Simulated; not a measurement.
# NiBr3: one candidate structure

Aim: relax NiBr3 from this start, Cu3Pd type (P4/mmm, No. 123), and see where it ends.

Computed with an electronic-structure code (DFT PBE, scalar-relativistic, plane waves, PAW, unless a step's input says otherwise).

## (1) Starting point

The structure is tetragonal, space group P4/mmm (No. 123). Conventional cell: a = 4.568 Å, b = 4.568 Å, c = 4.521 Å, α = 90.00°, β = 90.00°, γ = 90.00°. Ni (site symmetry 4/mmm) has 12 Br at 3.21 to 3.23 Å as nearest neighbours. Around Br (site symmetry mmm) lie 4 Ni at 3.21 Å and 8 Br at 3.21 to 3.23 Å. Around Br (site symmetry 4/mmm) lie 8 Br at 3.21 Å and 4 Ni at 3.23 Å.

Coordinates:

```xyz
4
Lattice="4.5680 0.0000 0.0000 0.0000 4.5680 0.0000 0.0000 0.0000 4.5211" Properties=species:S:1:pos:R:3 pbc="T T T"
Ni    0.0000    0.0000    0.0000
Br    0.0000    2.2840    2.2605
Br    2.2840    0.0000    2.2605
Br    2.2840    2.2840    0.0000
```

## (2) Probe: one point at the start

Input file input.yaml:

```yaml
crystal:
  lattice:
    - [4.5680355679, 0.0, 0.0]
    - [0.0, 4.5680355679, 0.0]
    - [0.0, 0.0, 4.521082538]
  atoms:
    - { symbol: Ni, position: [0.0, 0.0, 0.0], spin: 2.0 }
    - { symbol: Br, position: [0.0, 0.5, 0.5] }
    - { symbol: Br, position: [0.5, 0.0, 0.5] }
    - { symbol: Br, position: [0.5, 0.5, 0.0] }
basis:
  ecutwfc: 420
kpoints:
  mp_grid: { grid: [4, 4, 4] }
hamiltonian:
  xc: pbe
scf:
  occupations: { method: gaussian, width: 0.1 }
  lower_state_search: "off"
output:
  forces: true
  stress: true
  eigenvalues: true
  populations: true
magnetization:
  spin_polarized: true
```

Command:

```console
$ dft run input.yaml --threads 1 --pin off --max-ram 2560MiB --backend cpu --events-out ev --progress --plain --runs-dir out
```

The program printed, shortened:

```text
[...]
SCF converged after 25 iterations
Magnetization: 2.3331 μB (20.6665 up, 18.3335 down)
Absolute magnetization: 2.3504 μB (∫|ρ↑−ρ↓|, with the PAW one-centre terms)
Spin contamination: 0.0144 ħ² per cell (⟨S²⟩ above its minimum at these occupations)
Per-site moments (μB) at R_I (Å): [(1.1586539736819699, 1.3255817029791834), (0.3831728089946073, 1.3255817029791834), (0.3831728089946068, 1.3255817029791834), (0.3600035733323087, 1.3255817029791834)]
Free energy (F): -14185.886001 eV
[...]
E sigma→0 (E₀):  -14185.862211 eV
Entropy (-TS):   -0.047580 eV (-11.895 meV/atom)
Fermi energy:    5.922419 eV
[...]
--- Forces (eV/Å), atoms counted from 1 ---
  atom   1  Ni    -0.00000000     0.00000000     0.00000000
  atom   2  Br     0.00000000     0.00000000     0.00000000
  atom   3  Br     0.00000000     0.00000000     0.00000000
  atom   4  Br     0.00000000    -0.00000000     0.00000000
[...]
--- Stress (GPa, compression-positive) ---
        1.390579       0.000000       0.000000
        0.000000       1.390579       0.000000
        0.000000       0.000000       0.659002
  P = ⅓ Tr σ = 1.1467 GPa (11.467 kbar)
--- Band table (eV; the first three rows and the last of 36) ---
  k-point 0 ↑: bands = ["-97.1603", "-57.6170", "-57.5804", "-57.5804", "-9.8719", "-7.9308", "-7.8991", "1.4532", "1.4532", "1.4973", "4.2889", "4.2889", "4.3102", "4.3191", "4.3191", "4.3765", "4.4857", "4.5149", "5.7863", "5.7863", "5.7866", "5.9750", "12.6767", "12.8494", "12.8530"]
[...]
--- Löwdin populations: 4 sites ---
  site symbol       q [e]    m [muB]
     0     Ni     17.2663     1.1377
     1     Br      7.1876     0.4105
     2     Br      7.1876     0.4105
     3     Br      7.1750     0.3848
  spilling = 0.004707 (of n_electrons = 39.000000)
```

Run time: 5.1 s. Hardware: 1 thread of Intel Xeon 6975P-C (Granite Rapids), shared host; peak memory 0.43 GiB.

Per atom:

| atom | moment in the atom's sphere (μB) | Löwdin electrons |
| --- | --- | --- |
| Ni1 | 1.16 | 17.27 |
| Br2 | 0.38 | 7.19 |
| Br3 | 0.38 | 7.19 |
| Br4 | 0.36 | 7.17 |

The Löwdin counts miss 0.18 of the 39 electrons, which the atomic orbitals do not span, so they are no charges.

Read-out: pressure 1.1 GPa, largest force 0.00 eV/Å, gap on this mesh none (metal). The gap decides the next run's mesh: 10×10×10 points.

## (3) The relaxation

Input file input.yaml:

```yaml
crystal:
  lattice:
    - [4.5680355679, 0.0, 0.0]
    - [0.0, 4.5680355679, 0.0]
    - [0.0, 0.0, 4.521082538]
  atoms:
    - { symbol: Ni, position: [0.0, 0.0, 0.0], spin: 1.27 }
    - { symbol: Br, position: [0.0, 0.5, 0.5], spin: 0.42 }
    - { symbol: Br, position: [0.5, 0.0, 0.5], spin: 0.42 }
    - { symbol: Br, position: [0.5, 0.5, 0.0], spin: 0.4 }
basis:
  ecutwfc: 420
kpoints:
  mp_grid: { grid: [10, 10, 10] }
hamiltonian:
  xc: pbe
scf:
  occupations: { method: gaussian, width: 0.1 }
output:
  forces: true
  stress: true
  eigenvalues: true
  populations: true
magnetization:
  spin_polarized: true
relax:
  adjacent_minimum: "off"
  f_tol: 0.01
  max_steps: 80
  cell: { stress_tol: 0.05 }
```

Command:

```console
$ dft run input.yaml --threads 1 --pin off --max-ram 2560MiB --backend cpu --events-out ev --progress --plain --runs-dir out
```

The program printed:

```text
Warning: RAYON_NUM_THREADS=1 ignored (pool sized by the plan → 1); use --threads N
Engine: dft, x86_64-unknown-linux-gnu
Pseudopotentials: kind: paw
Pseudopotential: Ni, paw, valence charge 18, recommended cutoff 420 eV (normal), Ni.paw
Pseudopotential: Br, paw, valence charge 7, recommended cutoff 420 eV (normal), Br.paw
Functional definition: PBE
  parameter kappa = 0.804
  parameter beta = 0.06672455060314922
  exchange = pbe_x(kappa = kappa, mu = beta*pi^2/3)
  correlation = pbe_c(beta = beta)
Crystal: 4 atoms, lattice volume = 94.341 Å³
Basis set: ecut = 420 eV, 1855 PW (Γ), exchange–correlation on 64×64×64 points (8 copies of the dense FFT grid, shifted against one another)
Bands: 25, of which v1, the nominal top of the filled ones, is band 20 counted from 1 (19 counted from 0)
Symmetry: 16 space group operations
Space group: P4/mmm (ITA 123), of the structure as read, at distance tolerance 4.6e-5 Å
Magnetic group: BNS 123.339 (UNI 999), of the structure as read, at distance tolerance 4.6e-5 Å
k-points: 126 of 1000
Non-local potential: Ni, projectors of the file, l = 0: 3, l = 1: 2, l = 2: 3, l = 3: 1
Non-local potential: Br, projectors of the file, l = 0: 2, l = 1: 2, l = 2: 2
PAW form: soft (Blöchl's): semilocal exchange-correlation on the pseudo side does not see the compensation charge
PAW one-centre angular grid: Ni, 590 points (default); XC on 64 Gauss nodes
PAW one-centre angular grid: Br, 110 points (default); XC on 64 Gauss nodes
Initial density: superposition of atomic densities (chi_scale 0.1, normalization cell, long waves kept (reshape's long-wave potential 0.02 eV rms))
Starting moments: Σ|m| = 2.51 μB on 4 of 4 sites
Initial wavefunctions: pseudopotential atomic-orbital guess
Functional: x = pbe(κ = 0.804, μ = 0.2195149727645171), c = pbe(β = 0.06672455060314922)
SCF iter   1: F=—  HF=-14184.688383 eV  |F-HF|=—  |Δ(HF+E_count)|=         —  Δρ=1.01e-1 (↑5.41e-2 ↓1.01e-1)  dr2=2.01e1  dr2_m=5.09e-1  M=1.808 μB ∫|m|=1.813 μB  β_m=0.30  ethr=3.10e-3  ⟨swp⟩=6.2  Hψ=27606  notcnv=0
Mixer restart at iter 1: flushing history
preconditioner: auto → Kerker (q_TF=auto, 2.355 Å⁻¹)  [metal: Δε(μ)=0.000 eV  Ē_g=7.939 eV  σ=0.100 eV  W_gap=0.00  n_scr=18 (ndim 8)  ℏωp=21.3 eV  f_vac=0.000  D(μ)=10.18/eV (n_scr^D=146)]
spin=Collinear: Kerker preconditioning applied to the charge; magnetization (m = ρ↑ − ρ↓) channel mixes plain (no charge-response kernel on spin).
SCF iter   2: F=—  HF=-14185.794963 eV  |F-HF|=—  |Δ(HF+E_count)|=    1.11e0  Δρ=1.38e-2 (↑1.38e-2 ↓1.37e-2)  dr2=1.22e0  dr2_m=7.24e-3  M=2.206 μB ∫|m|=2.212 μB  β_m=0.32  ethr=3.10e-3  ⟨swp⟩=3.4  Hψ=16843  notcnv=0  defer=26
SCF iter   3: F=—  HF=-14185.777096 eV  |F-HF|=—  |Δ(HF+E_count)|=   1.79e-2  Δρ=1.51e-2 (↑1.14e-2 ↓1.51e-2)  dr2=1.17e0  dr2_m=6.82e-3  M=2.150 μB ∫|m|=2.160 μB  β_m=0.47  ethr=3.10e-3  ⟨swp⟩=1.5  Hψ=8639  notcnv=0  defer=7
SCF iter   4: F=—  HF=-14185.748700 eV  |F-HF|=—  |Δ(HF+E_count)|=   2.84e-2  Δρ=9.72e-3 (↑6.57e-3 ↓9.72e-3)  dr2=1.05e-1  dr2_m=4.65e-3  M=2.260 μB ∫|m|=2.288 μB  β_m=0.74  ethr=3.00e-3  ⟨swp⟩=3.0  Hψ=11081  notcnv=0  defer=7
SCF iter   5: F=—  HF=-14185.872108 eV  |F-HF|=—  |Δ(HF+E_count)|=         —  Δρ=6.21e-3 (↑5.89e-3 ↓6.21e-3)  dr2=7.93e-3  dr2_m=2.94e-2  M=2.673 μB ∫|m|=2.701 μB  β_m=0.74  ethr=2.69e-4  ⟨swp⟩=2.5  Hψ=12379  notcnv=0  defer=5
Mixer restart at iter 5: flushing history
SCF iter   6: F=—  HF=-14185.885673 eV  |F-HF|=—  |Δ(HF+E_count)|=   1.36e-2  Δρ=3.55e-3 (↑3.55e-3 ↓3.14e-3)  dr2=5.56e-3  dr2_m=8.81e-3  M=2.777 μB ∫|m|=2.812 μB  β_m=0.87  ethr=2.03e-5  ⟨swp⟩=2.1  Hψ=10417  notcnv=0  defer=5
SCF iter   7: F=—  HF=-14185.889259 eV  |F-HF|=—  |Δ(HF+E_count)|=   3.59e-3  Δρ=3.73e-3 (↑1.44e-3 ↓3.73e-3)  dr2=2.08e-2  dr2_m=1.20e-3  M=2.859 μB ∫|m|=2.903 μB  β_m=0.72  ethr=1.43e-5  ⟨swp⟩=2.0  Hψ=11388  notcnv=0  defer=5
SCF iter   8: F=—  HF=-14185.884787 eV  |F-HF|=—  |Δ(HF+E_count)|=   4.47e-3  Δρ=1.47e-3 (↑5.73e-4 ↓1.47e-3)  dr2=1.03e-3  dr2_m=5.76e-4  M=2.856 μB ∫|m|=2.901 μB  β_m=0.75  ethr=1.43e-5  ⟨swp⟩=2.1  Hψ=11569  notcnv=0  defer=5
SCF iter   9: F=—  HF=-14185.885910 eV  |F-HF|=—  |Δ(HF+E_count)|=   1.12e-3  Δρ=1.52e-3 (↑2.59e-4 ↓1.52e-3)  dr2=1.82e-3  dr2_m=3.92e-4  M=2.835 μB ∫|m|=2.879 μB  β_m=0.88  ethr=2.63e-6  ⟨swp⟩=2.0  Hψ=9625  notcnv=0  defer=6
SCF iter  10: F=—  HF=-14185.886304 eV  |F-HF|=—  |Δ(HF+E_count)|=   3.93e-4  Δρ=3.79e-4 (↑8.44e-5 ↓3.79e-4)  dr2=1.15e-4  dr2_m=2.76e-5  M=2.837 μB ∫|m|=2.881 μB  β_m=0.94  ethr=2.63e-6  ⟨swp⟩=2.0  Hψ=7864  notcnv=0  defer=6
SCF iter  11: F=—  HF=-14185.886311 eV  |F-HF|=—  |Δ(HF+E_count)|=   7.06e-6  Δρ=9.88e-5 (↑1.79e-5 ↓9.88e-5)  dr2=3.66e-6  dr2_m=1.98e-6  M=2.835 μB ∫|m|=2.879 μB  β_m=0.97  ethr=2.94e-7  ⟨swp⟩=2.1  Hψ=8144  notcnv=0  defer=6
SCF iter  12: F=—  HF=-14185.886295 eV  |F-HF|=—  |Δ(HF+E_count)|=         —  Δρ=3.79e-5 (↑8.72e-6 ↓3.79e-5)  dr2=8.43e-7  dr2_m=3.54e-7  M=2.834 μB ∫|m|=2.878 μB  β_m=0.97  ethr=9.39e-9  ⟨swp⟩=2.4  Hψ=10546  notcnv=0  defer=6
Mixer restart at iter 12: flushing history
SCF iter  13: F=—  HF=-14185.886296 eV  |F-HF|=—  |Δ(HF+E_count)|=   7.95e-7  Δρ=4.67e-5 (↑2.28e-5 ↓4.67e-5)  dr2=2.30e-6  dr2_m=1.71e-7  M=2.834 μB ∫|m|=2.878 μB  β_m=0.76  ethr=2.16e-9  ⟨swp⟩=2.0  Hψ=11333  notcnv=0  defer=6
SCF iter  14: F=—  HF=-14185.886295 eV  |F-HF|=—  |Δ(HF+E_count)|=   3.62e-7  Δρ=3.37e-5 (↑9.01e-6 ↓3.37e-5)  dr2=1.15e-6  dr2_m=1.58e-7  M=2.834 μB ∫|m|=2.878 μB  β_m=0.71  ethr=2.16e-9  ⟨swp⟩=2.0  Hψ=11313  notcnv=0  defer=6
SCF iter  15: F=—  HF=-14185.886295 eV  |F-HF|=—  |Δ(HF+E_count)|=   1.35e-8  Δρ=8.71e-6 (↑3.40e-6 ↓8.71e-6)  dr2=1.81e-8  dr2_m=1.83e-8  M=2.834 μB ∫|m|=2.878 μB  β_m=0.86  ethr=2.16e-9  ⟨swp⟩=2.0  Hψ=7518  notcnv=0  defer=6
SCF iter  16: F=—  HF=-14185.886295 eV  |F-HF|=—  |Δ(HF+E_count)|=   4.92e-8  Δρ=1.16e-5 (↑4.08e-6 ↓1.16e-5)  dr2=1.49e-7  dr2_m=1.52e-8  M=2.834 μB ∫|m|=2.877 μB  β_m=0.86  ethr=4.63e-11  ⟨swp⟩=2.0  Hψ=11343  notcnv=0  defer=6
SCF iter  17: F=—  HF=-14185.886295 eV  |F-HF|=—  |Δ(HF+E_count)|=   7.77e-9  Δρ=2.79e-6 (↑1.43e-6 ↓2.79e-6)  dr2=2.84e-9  dr2_m=1.91e-9  M=2.834 μB ∫|m|=2.878 μB  β_m=0.93  ethr=4.63e-11  ⟨swp⟩=2.1  Hψ=11111  notcnv=0  defer=6
SCF iter  18: F=-14185.886295 eV  HF=-14185.886295 eV  |F-HF|=6.64e-9  |Δ(HF+E_count)|=   3.23e-9  Δρ=3.23e-6 (↑5.20e-7 ↓3.23e-6)  dr2=7.74e-9  dr2_m=1.80e-9  M=2.834 μB ∫|m|=2.877 μB  ethr=7.29e-12  ⟨swp⟩=2.4  Hψ=19650  notcnv=0
SCF 1 converged in 18 iterations: F = -14185.886295 eV  dr2 = 7.74e-9
relax step   1: F+E_penalty+E_count = -14185.88629536 eV  Δ(F+E_penalty+E_count) = +0.000e0 eV  max|allowed force component| = 7.297e-30 eV/Å  Δτ_max = 0.0000 Å  P = +1.677 GPa  Ω = 94.341 Å³  (18 SCF iters, dr2 threshold 1.00e-7 eV, accepted)
[... from here on, the SCF cycles and remarks between the steps are left out ...]
relax step   2: F+E_penalty+E_count = -14185.91139674 eV  Δ(F+E_penalty+E_count) = -2.510e-2 eV  max|allowed force component| = 3.530e-29 eV/Å  Δτ_max = 0.0000 Å  P = +0.285 GPa  Ω = 98.266 Å³  energy of the carried Pulay correction = -5.777e-4 eV  (12 SCF iters, dr2 threshold 4.00e-7 eV, accepted)
relax step   3: F+E_penalty+E_count = -14185.91935966 eV  Δ(F+E_penalty+E_count) = -7.963e-3 eV  max|allowed force component| = 1.233e-30 eV/Å  Δτ_max = 0.0000 Å  P = -0.164 GPa  Ω = 99.585 Å³  energy of the carried Pulay correction = -7.662e-4 eV  (11 SCF iters, dr2 threshold 4.00e-7 eV, accepted)
relax step   4: F+E_penalty+E_count = -14185.93978213 eV  Δ(F+E_penalty+E_count) = -2.042e-2 eV  max|allowed force component| = 5.108e-29 eV/Å  Δτ_max = 0.0000 Å  P = -0.363 GPa  Ω = 99.863 Å³  energy of the carried Pulay correction = -8.049e-4 eV  (12 SCF iters, dr2 threshold 4.00e-7 eV, accepted)
relax step   5: F+E_penalty+E_count = -14186.03141817 eV  Δ(F+E_penalty+E_count) = -9.164e-2 eV  max|allowed force component| = 4.733e-30 eV/Å  Δτ_max = 0.0000 Å  P = -0.563 GPa  Ω = 98.864 Å³  energy of the carried Pulay correction = -6.605e-4 eV  (12 SCF iters, dr2 threshold 4.00e-7 eV, accepted)
relax step   6: F+E_penalty+E_count = -14186.16276048 eV  Δ(F+E_penalty+E_count) = -1.313e-1 eV  max|allowed force component| = 1.738e-30 eV/Å  Δτ_max = 0.0000 Å  P = -0.264 GPa  Ω = 96.427 Å³  energy of the carried Pulay correction = -3.045e-4 eV  (10 SCF iters, dr2 threshold 4.00e-7 eV, accepted)
relax step   7: F+E_penalty+E_count = -14186.28874786 eV  Δ(F+E_penalty+E_count) = -1.260e-1 eV  max|allowed force component| = 2.899e-29 eV/Å  Δτ_max = 0.0000 Å  P = -0.789 GPa  Ω = 96.364 Å³  energy of the carried Pulay correction = -2.929e-4 eV  (11 SCF iters, dr2 threshold 4.00e-7 eV, accepted)
relax step   8: F+E_penalty+E_count = -14186.36236494 eV  Δ(F+E_penalty+E_count) = -7.362e-2 eV  max|allowed force component| = 3.944e-30 eV/Å  Δτ_max = 0.0000 Å  P = -0.101 GPa  Ω = 93.049 Å³  energy of the carried Pulay correction = +2.056e-4 eV  (12 SCF iters, dr2 threshold 4.00e-7 eV, accepted)
relax step   9: F+E_penalty+E_count = -14186.37665701 eV  Δ(F+E_penalty+E_count) = -1.429e-2 eV  max|allowed force component| = 4.388e-30 eV/Å  Δτ_max = 0.0000 Å  P = +0.150 GPa  Ω = 91.071 Å³  energy of the carried Pulay correction = +5.119e-4 eV  (12 SCF iters, dr2 threshold 4.00e-7 eV, accepted)
relax step  10: F+E_penalty+E_count = -14186.37792208 eV  Δ(F+E_penalty+E_count) = -1.265e-3 eV  max|allowed force component| = 3.796e-30 eV/Å  Δτ_max = 0.0000 Å  P = -0.031 GPa  Ω = 91.829 Å³  energy of the carried Pulay correction = +3.940e-4 eV  (10 SCF iters, dr2 threshold 4.00e-7 eV, accepted)
relax step  11: F+E_penalty+E_count = -14186.37803536 eV  Δ(F+E_penalty+E_count) = -1.133e-4 eV  max|allowed force component| = 3.599e-30 eV/Å  Δτ_max = 0.0000 Å  P = +0.002 GPa  Ω = 91.686 Å³  energy of the carried Pulay correction = +4.162e-4 eV  (10 SCF iters, dr2 threshold 2.58e-8 eV, accepted)
relax step  12: F+E_penalty+E_count = -14186.38889160 eV  Δ(F+E_penalty+E_count) = -1.086e-2 eV  max|allowed force component| = 1.578e-30 eV/Å  Δτ_max = 0.0000 Å  P = +0.283 GPa  Ω = 91.686 Å³  stress off target by 4.29e-1 GPa  SCF on the basis re-selected at this cell (its energy is not comparable with the rows above)  (15 SCF iters)
relax step  13: F+E_penalty+E_count = -14186.39023622 eV  Δ(F+E_penalty+E_count) = -1.345e-3 eV  max|allowed force component| = 2.722e-29 eV/Å  Δτ_max = 0.0000 Å  P = -0.076 GPa  Ω = 92.448 Å³  energy of the carried Pulay correction = -1.226e-4 eV  (9 SCF iters, dr2 threshold 4.00e-7 eV, accepted)
relax step  14: F+E_penalty+E_count = -14186.39033056 eV  Δ(F+E_penalty+E_count) = -9.433e-5 eV  max|allowed force component| = 1.775e-30 eV/Å  Δτ_max = 0.0000 Å  P = +0.004 GPa  Ω = 92.216 Å³  energy of the carried Pulay correction = -8.775e-5 eV  (11 SCF iters, dr2 threshold 2.36e-8 eV, accepted)
relax step  15: F+E_penalty+E_count = -14186.39041126 eV  Δ(F+E_penalty+E_count) = -8.070e-5 eV  max|allowed force component| = 3.266e-30 eV/Å  Δτ_max = 0.0000 Å  P = +0.003 GPa  Ω = 92.216 Å³  stress off target by 1.22e-2 GPa  SCF on the basis re-selected at this cell (its energy is not comparable with the rows above)  (17 SCF iters)
basis re-selected at this cell: Δ(F+E_penalty+E_count) = -8.070e-5 eV, ΔP = -0.001 GPa vs the last step (what re-selecting the basis moved, of the pressure what is left beyond the Pulay correction that the steps carried, after the strain that the cell walked since its last selection, with what the two solves' SCF thresholds leave and, on support functions, any second-order correction that the steps lacked; it is no measure of the basis error at this ecutwfc). This SCF's stress stands 1.22e-2 GPa from its target on what of the cell is left free (relax.cell.stress_tol is 5.00e-2 GPa) and its largest allowed force component is 3.27e-30 eV/Å (relax.f_tol is 1.00e-2 eV/Å): within both
SCF converged after 17 iterations
Magnetization: 1.4011 μB (20.2005 up, 18.7995 down)
Absolute magnetization: 1.4476 μB (∫|ρ↑−ρ↓|, with the PAW one-centre terms)
Spin contamination: 0.0511 ħ² per cell (⟨S²⟩ above its minimum at these occupations)
Per-site moments (μB) at R_I (Å): [(1.1083023791027058, 1.282287353103773), (0.11379004390722205, 1.282287353103773), (0.11379004390722207, 1.282287353103773), (0.06841935262911052, 1.282287353103773)]
Free energy (F): -14186.390411 eV
Harris-Foulkes:  -14186.390411 eV  (|F-HF|=3.64e-12)
Internal energy: -14186.358859 eV  (E = F + TS)
E sigma→0 (E₀):  -14186.374635 eV
Entropy (-TS):   -0.031552 eV (-7.888 meV/atom)
Fermi energy:    6.346202 eV
--- Per-component energies (eV) ---
  E_band       = -476.654181
  E_kinetic    = 676.197173
  E_local      = -5782.273700  (includes V_loc(G=0)·N_el)
  E_nonlocal   = 865.996626
  E_hartree    = 2380.114999
  E_xc         = -868.812346
  E_vxc        = -407.860203  (∫ρ·V_xc dr)
  E_paw        = -8386.063269  (= ΣΔE_a)
  E_vpaw       = -588.944583  (= ΣTr[D̂ρ^β])
  E_aug_tail   = 0.000519  (compensation charges beyond the density's cutoff)
  E_ewald      = -3071.518864
  E_smearing   = -0.031552  (= −TS)
  E_closure    = 0.000000  (closes the sum)
  Σ components = -14186.390411   (vs F -14186.390411, Δ=0.00e0)
--- Forces (eV/Å), atoms counted from 1 ---
  atom   1  Ni     0.00000000    -0.00000000     0.00000000
  atom   2  Br     0.00000000     0.00000000     0.00000000
  atom   3  Br    -0.00000000     0.00000000     0.00000000
  atom   4  Br    -0.00000000     0.00000000     0.00000000
  max |Σ_I F_I| component: 5.87e-30 eV/Å
--- Stress (GPa, compression-positive) ---
       -0.001759       0.000000       0.000000
        0.000000      -0.001759       0.000000
        0.000000       0.000000       0.012172
  P = ⅓ Tr σ = 0.0029 GPa (0.029 kbar)
--- Band table (eV; the first three rows and the last of 252) ---
  k-point 0 ↑: bands = ["-96.7746", "-57.3328", "-57.3328", "-56.9474", "-9.6906", "-8.2984", "-7.3225", "1.0720", "1.0720", "3.6811", "3.6811", "4.0510", "4.4124", "4.6851", "4.8678", "4.8678", "4.9282", "5.5099", "6.0584", "6.7063", "7.1359", "7.1359", "12.4350", "12.8161", "14.4183"]
  k-point 1 ↑: bands = ["-96.7746", "-57.3328", "-57.3328", "-56.9476", "-9.6179", "-8.2601", "-7.3392", "1.1671", "1.1671", "3.6481", "3.6766", "3.6766", "4.2926", "4.7570", "4.9339", "4.9339", "4.9352", "5.2872", "5.9361", "6.6817", "6.9422", "6.9422", "12.5411", "13.3132", "14.5386"]
  k-point 2 ↑: bands = ["-96.7746", "-57.3327", "-57.3327", "-56.9480", "-9.4075", "-8.1567", "-7.4041", "1.4453", "1.4453", "2.8987", "3.6667", "3.6667", "3.8075", "4.8974", "4.9534", "4.9949", "5.1187", "5.1187", "5.1685", "6.4046", "6.4046", "7.0679", "12.8595", "13.5222", "13.5222"]
  k-point 125 ↓: bands = ["-95.4900", "-55.9910", "-55.9910", "-55.8669", "-8.0111", "-8.0111", "-7.8849", "0.7449", "1.2866", "1.2866", "2.3282", "5.1017", "5.2086", "5.5607", "5.8010", "5.8868", "5.8868", "6.0527", "6.1651", "6.1651", "6.7131", "7.2175", "13.2270", "13.8323", "13.8323"]
--- Relaxed structure (13 steps of the walk, 13 accepted, 2 SCFs on fresh bases) ---
  F+E_penalty+E_count = -14186.39041126 eV   max|allowed force component| = 3.266e-30 eV/Å   (the final SCF, on the basis selected at the relaxed cell)
  cell:  # Å, volume = 92.2161 Å³
    - [5.187307862922772, 6.522437754021264e-34, 0.0]
    - [-7.971868366025989e-34, 5.187307862922772, 0.0]
    - [0.0, 0.0, 3.4270688994533223]
  atoms:
    - { symbol: Ni, position: [2.42533887747141e-36, -1.0843259092780002e-35, 0.0] }
    - { symbol: Br, position: [3.090151926802697e-35, 0.5, 0.4999999999999999] }
    - { symbol: Br, position: [0.5, 3.6135619296437576e-36, 0.4999999999999999] }
    - { symbol: Br, position: [0.5, 0.5, 0.0] }
--- Löwdin populations: 4 sites ---
  site symbol       q [e]    m [muB]
     0     Ni     17.3302     1.0888
     1     Br      7.2118     0.1281
     2     Br      7.2118     0.1281
     3     Br      7.0439     0.0722
  spilling = 0.005190 (of n_electrons = 39.000000)
```

It took 6.5 min on 1 thread of Intel Xeon 6975P-C (Granite Rapids), shared host; peak memory 0.74 GiB.

Step by step:

| step | energy from step 1 (eV/cell) | largest force component (eV/Å) | pressure (GPa) | volume (Å³) |
| --- | --- | --- | --- | --- |
| 1 | 0.0000 | 0.0000 | 1.68 | 94.34 |
| 2 | -0.0251 | 0.0000 | 0.28 | 98.27 |
| 3 | -0.0331 | 0.0000 | -0.16 | 99.59 |
| 4 | -0.0535 | 0.0000 | -0.36 | 99.86 |
| 5 | -0.1451 | 0.0000 | -0.56 | 98.86 |
| 6 | -0.2765 | 0.0000 | -0.26 | 96.43 |
| 7 | -0.4025 | 0.0000 | -0.79 | 96.36 |
| 8 | -0.4761 | 0.0000 | -0.10 | 93.05 |
| 9 | -0.4904 | 0.0000 | 0.15 | 91.07 |
| 10 | -0.4916 | 0.0000 | -0.03 | 91.83 |
| 11 | -0.4917 | 0.0000 | 0.00 | 91.69 |
| 12 | -0.5026 | 0.0000 | 0.28 | 91.69 |
| 13 | -0.5039 | 0.0000 | -0.08 | 92.45 |
| 14 | -0.5040 | 0.0000 | 0.00 | 92.22 |
| 15 | -0.5041 | 0.0000 | 0.00 | 92.22 |

Step 1 is the start. Steps 12, 15 each repeat the geometry before them on a plane-wave basis chosen anew, so the energy can jump there without any move.

|  | before | after | change |
| --- | --- | --- | --- |
| a (Å) | 4.568 | 5.187 | +13.6 % |
| b (Å) | 4.568 | 5.187 | +13.6 % |
| c (Å) | 4.521 | 3.427 | -24.2 % |
| volume (Å³/atom) | 23.59 | 23.05 | -2.3 % |
| shortest distance (Å) | 3.214 | 3.109 | -3.3 % |
| space group (0.01 Å) | P4/mmm | P4/mmm | same |

The run keeps the 16 symmetry operations of the start, so it could not have lowered the symmetry.

Site by site:

| atom | moment in the atom's sphere (μB) | Löwdin electrons |
| --- | --- | --- |
| Ni1 | 1.11 | 17.33 |
| Br2 | 0.11 | 7.21 |
| Br3 | 0.11 | 7.21 |
| Br4 | 0.07 | 7.04 |

The Löwdin counts miss 0.20 of the 39 electrons, which the atomic orbitals do not span, so they are no charges.

(Continued in part 2 of 2.)
